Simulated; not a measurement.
This script for a rigid scan of one bond angle of BBrHS, SMILES S[B]Br with the program's Python interface holds a mistake.

`bend_bbrhs.py`:
```python
"""Energy of BBrHS against one bond angle."""

import dft as az
from ase import Atoms

BASIS_SET = "def2-SVP"
XC = "cam_b3lyp"
CHARGE = 1
FORCE_TOL = 0.02


def main() -> None:
    atoms = Atoms(["S", "B", "Br", "H"], positions=[
        [-0.9518, 0.4267, -0.6886],
        [-0.0912, 0.0464, 0.8887],
        [0.8963, -1.6648, 1.0184],
        [0.2022, 1.1315, -1.2388],
    ])

    # start the scan from a relaxed geometry
    first = (
        az.Crystal.molecule_from_ase(atoms).calculation()
        .basis(gaussian=BASIS_SET)
        .functional(XC)
        .spin("collinear", total=1)
        .charge(CHARGE)
        .relax(force_tolerance=FORCE_TOL, max_steps=30)
    )
    atoms.positions = first.run().report["positions_ang"]

    rows = []
    for angle in [90, 100, 110, 120, 135, 150, 165, 179]:
        bent = atoms.copy()
        bent.set_angle(1, 0, 3, angle, indices=[3])
        base = (
            az.Crystal.molecule_from_ase(bent).calculation()
            .basis(gaussian=BASIS_SET)
            .functional(XC)
            .spin("collinear", total=1)
            .charge(CHARGE)
        )
        rows.append((angle, base.run().report["free_energy_ev"]))
    floor = min(e for _, e in rows)
    for angle, e in rows:
        print(f"angle B1-S0-H3 = {angle:3d} deg   {1000 * (e - floor):9.1f} meV")


if __name__ == "__main__":
    main()
```

```console
$ python bend_bbrhs.py
Traceback (most recent call last):
  File "bend_bbrhs.py", line 49, in <module>
    main()
    ~~~~^^
  File "bend_bbrhs.py", line 29, in main
    atoms.positions = first.run().report["positions_ang"]
                      ~~~~~~~~~^^
  ...
dft.GaussianBasisError: a molecule whose nuclei and cores have a total charge of 57 cannot have a net charge of 1 together with 1 unpaired electrons
$ echo $?
1
```
(Library frames cut from the traceback.)

Find the fault and give the corrected script.

The fault: the net charge is wrong for this system. Mended:

`bend_bbrhs.py`:
```python
"""Energy of BBrHS against one bond angle."""

import dft as az
from ase import Atoms

BASIS_SET = "def2-SVP"
XC = "cam_b3lyp"
FORCE_TOL = 0.02


def main() -> None:
    atoms = Atoms(["S", "B", "Br", "H"], positions=[
        [-0.9518, 0.4267, -0.6886],
        [-0.0912, 0.0464, 0.8887],
        [0.8963, -1.6648, 1.0184],
        [0.2022, 1.1315, -1.2388],
    ])

    # start the scan from a relaxed geometry
    first = (
        az.Crystal.molecule_from_ase(atoms).calculation()
        .basis(gaussian=BASIS_SET)
        .functional(XC)
        .spin("collinear", total=1)
        .relax(force_tolerance=FORCE_TOL, max_steps=80)
    )
    atoms.positions = first.run().report["positions_ang"]

    rows = []
    for angle in [90, 100, 110, 120, 135, 150, 165, 179]:
        bent = atoms.copy()
        bent.set_angle(1, 0, 3, angle, indices=[3])
        base = (
            az.Crystal.molecule_from_ase(bent).calculation()
            .basis(gaussian=BASIS_SET)
            .functional(XC)
            .spin("collinear", total=1)
        )
        rows.append((angle, base.run().report["free_energy_ev"]))
    floor = min(e for _, e in rows)
    for angle, e in rows:
        print(f"angle B1-S0-H3 = {angle:3d} deg   {1000 * (e - floor):9.1f} meV")


if __name__ == "__main__":
    main()
```

The mended script runs so:

```console
$ python bend_bbrhs.py
angle B1-S0-H3 =  90 deg        26.1 meV
angle B1-S0-H3 = 100 deg         0.0 meV
angle B1-S0-H3 = 110 deg       109.0 meV
angle B1-S0-H3 = 120 deg       341.8 meV
angle B1-S0-H3 = 135 deg       879.1 meV
angle B1-S0-H3 = 150 deg      1527.3 meV
angle B1-S0-H3 = 165 deg      2032.1 meV
angle B1-S0-H3 = 179 deg      2138.4 meV
```

What to keep in mind:
- The scan is rigid, and the energies are electronic, in a modest basis. The zero is the lowest point of the grid, which needn't be the minimum.
- The species is open-shell (spin multiplicity 2).
- Hardware and time: 66 s on 1 thread of Arm Neoverse V2, on a shared host, peak memory 0.28 GiB.
